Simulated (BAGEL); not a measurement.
**CH6BClSi (SMILES CB([SiH3])Cl): HF/3-21G (density fitting with qzvpp-jkfit)**

What is the vertical singlet–triplet gap of CH6BClSi at HF/3-21G (density fitting with qzvpp-jkfit)? 

Program for the calculation: BAGEL 1.2.2.

**1. The molecule**

The species is CH6BClSi (10 atoms), meant as a singlet with charge 0. SMILES: `CB([SiH3])Cl`. The coordinates come from a PBE0-D4/def2-TZVP relaxation.

Bond lengths: C1–B2 1.552 Å, B2–Si3 2.026 Å, B2–Cl4 1.759 Å, C1–H5 1.095 Å, C1–H6 1.099 Å, C1–H7 1.091 Å, Si3–H8 1.489 Å, Si3–H9 1.490 Å, Si3–H10 1.490 Å. Some angles: C1–B2–Si3 124.7°, C1–B2–Cl4 119.5°, Si3–B2–Cl4 115.8°, B2–C1–H5 111.1°, B2–C1–H6 107.6°, B2–C1–H7 114.7°, B2–Si3–H8 110.6°, B2–Si3–H9 112.4°, B2–Si3–H10 108.9°, H5–C1–H6 104.8°.

**2. A single-point energy at HF/3-21G (density fitting with qzvpp-jkfit)**

Input file job.json:

```json
{ "bagel" : [

{
  "title" : "molecule",
  "basis" : "3-21g",
  "df_basis" : "qzvpp-jkfit",
  "angstrom" : "true",
  "geometry" : [
    { "atom" : "C", "xyz" : [   -0.588400,    1.315500,   -0.663400 ] },
    { "atom" : "B", "xyz" : [   -0.310400,   -0.206800,   -0.540800 ] },
    { "atom" : "Si", "xyz" : [    0.767900,   -1.065900,    0.944300 ] },
    { "atom" : "Cl", "xyz" : [   -0.967600,   -1.307100,   -1.745200 ] },
    { "atom" : "H", "xyz" : [    0.323400,    1.898300,   -0.494700 ] },
    { "atom" : "H", "xyz" : [   -1.258500,    1.599000,    0.160600 ] },
    { "atom" : "H", "xyz" : [   -1.052300,    1.620900,   -1.602400 ] },
    { "atom" : "H", "xyz" : [    0.003000,   -2.179400,    1.569400 ] },
    { "atom" : "H", "xyz" : [    1.146300,   -0.093200,    2.007300 ] },
    { "atom" : "H", "xyz" : [    2.019900,   -1.632500,    0.367700 ] }
  ]
},
{
  "title" : "hf"
},
{
  "title" : "print",
  "file" : "orbitals.molden",
  "orbitals" : "true"
}

]}
```

Run with:

```
$ BAGEL_NUM_THREADS=1 BAGEL job.json > job.out
```

Standard output:

```text
* using 1 threads per process

  ===============================================================
  ===============================================================

  *** Geometry ***

  { "atom" : "C", "xyz" : [     -1.111915,      2.485935,     -1.253644 ] },
  { "atom" : "B", "xyz" : [     -0.586571,     -0.390795,     -1.021964 ] },
  { "atom" : "Si", "xyz" : [      1.451121,     -2.014259,      1.784468 ] },
  { "atom" : "Cl", "xyz" : [     -1.828499,     -2.470061,     -3.297950 ] },
  { "atom" : "H", "xyz" : [      0.611137,      3.587267,     -0.934848 ] },
  { "atom" : "H", "xyz" : [     -2.378220,      3.021672,      0.303490 ] },
  { "atom" : "H", "xyz" : [     -1.988559,      3.063057,     -3.028097 ] },
  { "atom" : "H", "xyz" : [      0.005669,     -4.118469,      2.965736 ] },
  { "atom" : "H", "xyz" : [      2.166193,     -0.176122,      3.793247 ] },
  { "atom" : "H", "xyz" : [      3.817058,     -3.084978,      0.694852 ] },

  Number of auxiliary basis functions:      514

  Since a DF basis is specified, we compute 2- and 3-index integrals:
    o Being stored without compression. Storage requirement is 0.013 GB

  Number of basis functions:       56
  Number of electrons      :       48

    * METHOD: MOLECULE                             0.21

  *** RHF ***

  === Nuclear Repulsion ===
   182.5203916414

      * DIIS with orbital gradients will be used.

  === RHF iteration (3-21g) ===
      0       -810.32604641          0.01377219           0.04
      1       -810.39107180          0.00438299           0.04
      2       -810.39780949          0.00113152           0.04
      3       -810.39848416          0.00013033           0.04
      4       -810.39849790          0.00002681           0.04
      5       -810.39849831          0.00000843           0.04
      6       -810.39849835          0.00000265           0.04
      7       -810.39849836          0.00000060           0.04
      8       -810.39849836          0.00000021           0.04
      9       -810.39849836          0.00000007           0.04
     10       -810.39849836          0.00000002           0.04
     11       -810.39849836          0.00000001           0.04
    * SCF iteration converged.

    * Permanent dipole moment:
           (   -0.119520,    -0.723967,    -0.375462) a.u.

    * METHOD: HF                                   0.63

    * METHOD: PRINT                                0.01

  ===============================================================
```

It took 0.98 s on 1 thread of Arm Neoverse V1, shared host; peak memory 0.094 GiB.

**3. The triplet at the same level**

Input file input.json:

```json
{ "bagel" : [

{
  "title" : "molecule",
  "basis" : "3-21g",
  "df_basis" : "qzvpp-jkfit",
  "angstrom" : true,
  "geometry" : [
    { "atom" : "C", "xyz" : [      -0.588400,       1.315500,      -0.663400 ] },
    { "atom" : "B", "xyz" : [      -0.310400,      -0.206800,      -0.540800 ] },
    { "atom" : "Si", "xyz" : [       0.767900,      -1.065900,       0.944300 ] },
    { "atom" : "Cl", "xyz" : [      -0.967600,      -1.307100,      -1.745200 ] },
    { "atom" : "H", "xyz" : [       0.323400,       1.898300,      -0.494700 ] },
    { "atom" : "H", "xyz" : [      -1.258500,       1.599000,       0.160600 ] },
    { "atom" : "H", "xyz" : [      -1.052300,       1.620900,      -1.602400 ] },
    { "atom" : "H", "xyz" : [       0.003000,      -2.179400,       1.569400 ] },
    { "atom" : "H", "xyz" : [       1.146300,      -0.093200,       2.007300 ] },
    { "atom" : "H", "xyz" : [       2.019900,      -1.632500,       0.367700 ] }
  ]
},

{
  "title" : "uhf",
  "nopen" : 2
},

{
  "title" : "print",
  "file" : "orbitals.molden",
  "orbitals" : true
}

]}
```

Run with:

```
$ BAGEL_NUM_THREADS=1 BAGEL input.json > input.out
```

Standard output:

```text
* using 1 threads per process

  ===============================================================
  ===============================================================

  *** Geometry ***

  { "atom" : "C", "xyz" : [     -1.111915,      2.485935,     -1.253644 ] },
  { "atom" : "B", "xyz" : [     -0.586571,     -0.390795,     -1.021964 ] },
  { "atom" : "Si", "xyz" : [      1.451121,     -2.014259,      1.784468 ] },
  { "atom" : "Cl", "xyz" : [     -1.828499,     -2.470061,     -3.297950 ] },
  { "atom" : "H", "xyz" : [      0.611137,      3.587267,     -0.934848 ] },
  { "atom" : "H", "xyz" : [     -2.378220,      3.021672,      0.303490 ] },
  { "atom" : "H", "xyz" : [     -1.988559,      3.063057,     -3.028097 ] },
  { "atom" : "H", "xyz" : [      0.005669,     -4.118469,      2.965736 ] },
  { "atom" : "H", "xyz" : [      2.166193,     -0.176122,      3.793247 ] },
  { "atom" : "H", "xyz" : [      3.817058,     -3.084978,      0.694852 ] },

  Number of auxiliary basis functions:      514

  Since a DF basis is specified, we compute 2- and 3-index integrals:
    o Being stored without compression. Storage requirement is 0.013 GB

  Number of basis functions:       56
  Number of electrons      :       48

    * METHOD: MOLECULE                             0.21

  *** Open-shell HF ***

  === Nuclear Repulsion ===
   182.5203916414

      * DIIS with orbital gradients will be used.

  === UHF iteration (3-21g) ===
      0       -810.16186861          0.02475567           0.09
      1       -810.22789095          0.00814408           0.08
      2       -810.23611898          0.00329056           0.08
      3       -810.23765760          0.00117996           0.08
      4       -810.23827065          0.00045465           0.08
      5       -810.23844801          0.00020607           0.08
      6       -810.23849479          0.00009335           0.08
      7       -810.23850616          0.00003759           0.08
      8       -810.23850816          0.00001544           0.08
      9       -810.23850857          0.00000490           0.08
     10       -810.23850860          0.00000198           0.08
     11       -810.23850861          0.00000082           0.08
     12       -810.23850861          0.00000046           0.08
     13       -810.23850861          0.00000028           0.08
     14       -810.23850861          0.00000014           0.08
     15       -810.23850861          0.00000006           0.08
     16       -810.23850861          0.00000003           0.08
     17       -810.23850861          0.00000002           0.08
     18       -810.23850861          0.00000001           0.08
    * SCF iteration converged.

    * S^2 (UHF) is 2.0115

    * Permanent dipole moment:
           (   -0.599106,    -0.240278,    -1.021255) a.u.

    * METHOD: UHF                                  1.73

    * METHOD: PRINT                                0.01

  ===============================================================
```

Wall time 2.1 s (1 thread of Arm Neoverse V1, shared host); peak memory 0.094 GiB.

**4. Results**

Level: HF/3-21G (density fitting with qzvpp-jkfit).

| quantity | value |
| --- | --- |
| singlet: total energy | -810.39850 Eh |
| singlet: dipole moment | 2.10 D |
| singlet: HOMO energy | -10.91 eV |
| singlet: LUMO energy | 1.86 eV |
| singlet: HOMO–LUMO gap | 12.77 eV |
| triplet: total energy | -810.23851 Eh |
| triplet: dipole moment | 3.07 D |
| triplet: ⟨S²⟩ | 2.011 |
| vertical energy of the triplet above the singlet | 4.354 eV |

In words: At this shape the triplet lies 4.35 eV (420 kJ/mol) above the singlet.
